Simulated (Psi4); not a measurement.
# C2H6Be (BeMe2): MP2/6-311+G(d,p) (sfX2C, density fitting, density fitting for correlation)

What is the electrostatic solvation energy at fixed shape (IEF-PCM, acetone) of C2H6Be (BeMe2) at MP2/6-311+G** (sfX2C, density fitting, density fitting for correlation)? 

The calculation is run with Psi4 1.11.

### 1 The structure to begin with

The species is C2H6Be (9 atoms), typed as a singlet with charge 0. As SMILES, `[CH3][Be][CH3]`. Geometry: a GFN2-xTB relaxation, a rough one for these elements and not checked as a minimum.

Bond lengths: Be1–C2 1.725 Å, Be1–C6 1.726 Å, C2–H3 1.090 Å, C2–H4 1.091 Å, C2–H5 1.091 Å, C6–H7 1.091 Å, C6–H8 1.091 Å, C6–H9 1.091 Å. Some angles: C2–Be1–C6 178.8°, Be1–C2–H3 114.4°, Be1–C2–H4 114.2°, Be1–C2–H5 113.7°, Be1–C6–H7 113.9°, Be1–C6–H8 113.8°, Be1–C6–H9 114.4°, H3–C2–H4 104.5°, H3–C2–H5 104.5°, H4–C2–H5 104.5°.

### 2 A single-point energy at MP2/6-311+G(d,p) (sfX2C, density fitting, density fitting for correlation)

The input, input.inp:

```
memory 1600 MB

molecule molecule1 {
  Be     0.008510     0.018740     0.000650
  C     -0.002660    -0.011300     1.725210
  H     -0.430930     0.877970     2.187650
  H      0.985420    -0.104880     2.177250
  H     -0.573860    -0.840100     2.144860
  C      0.004860     0.017210    -1.725380
  H     -0.992910     0.014990    -2.165590
  H      0.500080    -0.848640    -2.166390
  H      0.501490     0.876000    -2.178250
  symmetry c1
}

set basis 6-311+G**
set reference rhf
set freeze_core true
set mp2_type df
set relativistic x2c

energy('mp2')
```

The run is started by

```
$ psi4 -i input.inp -o input.out -n 1
```

input.out (excerpt; [...] marks lines left out):

```text
[...]
  Running in c1 symmetry.
[...]
  Nuclear repulsion =   50.655536171900344
[...]
  Multiplicity = 1
[...]
  Nalpha       = 11
  Nbeta        = 11
[...]
    WARNING: The X2C and Dirac Hamiltonians have substatially different eigenvalues!
[... 22 lines left out ...]
[...]
   @DF-RHF iter   2:   -93.88362071422785   -1.69597e-01   2.73159e-03 ADIIS/DIIS
[...]
   @DF-RHF iter  10:   -93.92463766617338   -1.94689e-12   2.87013e-09 DIIS
[...]
    Number of basis functions: 493
[...]
```

It took 3.3 s on 1 thread of Intel Xeon Platinum 8259CL at 2.50GHz (Skylake/Cascade Lake), shared host; peak memory 0.23 GiB.

### 3 The energy at MP2/6-311+G(d,p) (sfX2C, density fitting, density fitting for correlation, IEF-PCM acetone)

The input, c2h6be.xyz:

```xyz
9
C2H6Be
Be     0.008510     0.018740     0.000650
C     -0.002660    -0.011300     1.725210
H     -0.430930     0.877970     2.187650
H      0.985420    -0.104880     2.177250
H     -0.573860    -0.840100     2.144860
C      0.004860     0.017210    -1.725380
H     -0.992910     0.014990    -2.165590
H      0.500080    -0.848640    -2.166390
H      0.501490     0.876000    -2.178250
```

The input, calc.py:

```python
import psi4

psi4.set_memory(1600000000)
psi4.set_num_threads(1)
psi4.core.set_output_file('output.dat', False)

with open('c2h6be.xyz') as f:
    atoms = ''.join(f.readlines()[2:])
mol = psi4.geometry('0 1\n' + atoms + 'symmetry c1')

psi4.set_options(dict(basis='6-311+G**', freeze_core=True, mp2_type='df', relativistic='x2c', pcm=True))
psi4.pcm_helper("""
  Units = Angstrom
  Medium {
    SolverType = IEFPCM
    Solvent = Acetone
  }
  Cavity {
    Type = GePol
    RadiiSet = UFF
    Scaling = False
    Area = 0.3
    Mode = Implicit
  }
""")

result = psi4.energy("mp2", molecule=mol)
print(f'mp2 energy: {result:.10f} Eh')
```

The run is started by

```
$ python calc.py
```

output.dat (excerpt; [...] marks lines left out):

```text
[...]
  Running in c1 symmetry.
[...]
  Nuclear repulsion =   50.655536171900344
[...]
  Multiplicity = 1
[...]
  Nalpha       = 11
  Nbeta        = 11
[...]
   @DF-RHF iter   1:   -93.74223741038374   -9.47837e-01   5.96996e-03 ADIIS/DIIS
[...]
   @DF-RHF iter   9:   -93.94178868169566   -8.77378e-11   2.40374e-08 DIIS
[...]
  @DF-RHF Final Energy:   -93.94178868170255
[...]
    Number of basis functions: 493
[...]
```

The script printed:

```text
mp2 energy: -94.2973841406 Eh
```

Wall time 9.3 s (1 thread of Intel Xeon Platinum 8259CL at 2.50GHz (Skylake/Cascade Lake), shared host); peak memory 0.24 GiB.

### 4 Outcome

At MP2/6-311+G** (sfX2C, density fitting, density fitting for correlation), 3 core orbitals frozen:

```
                                                     quantity         value
                                      gas phase: total energy  -94.28144 Eh
               gas phase: HOMO energy (Hartree–Fock orbitals)     -11.38 eV
               gas phase: LUMO energy (Hartree–Fock orbitals)       0.80 eV
             gas phase: HOMO–LUMO gap (Hartree–Fock orbitals)      12.18 eV
       gas phase: correlation energy (3 core orbitals frozen)    -356.8 mEh
                               IEF-PCM, acetone: total energy  -94.29738 Eh
        IEF-PCM, acetone: HOMO energy (Hartree–Fock orbitals)     -10.91 eV
        IEF-PCM, acetone: LUMO energy (Hartree–Fock orbitals)       0.94 eV
      IEF-PCM, acetone: HOMO–LUMO gap (Hartree–Fock orbitals)      11.85 eV
IEF-PCM, acetone: correlation energy (3 core orbitals frozen)    -355.6 mEh
                 IEF-PCM, acetone: solvent term in the energy  -53.8 kJ/mol
             energy change from gas to solvent at fixed shape     -0.434 eV
```

**Reading.** The solvent model (IEF-PCM, acetone) lowers the energy by 0.43 eV (−41.9 kJ/mol) at the same shape. It holds the electrostatic part alone, without cavity or dispersion terms.
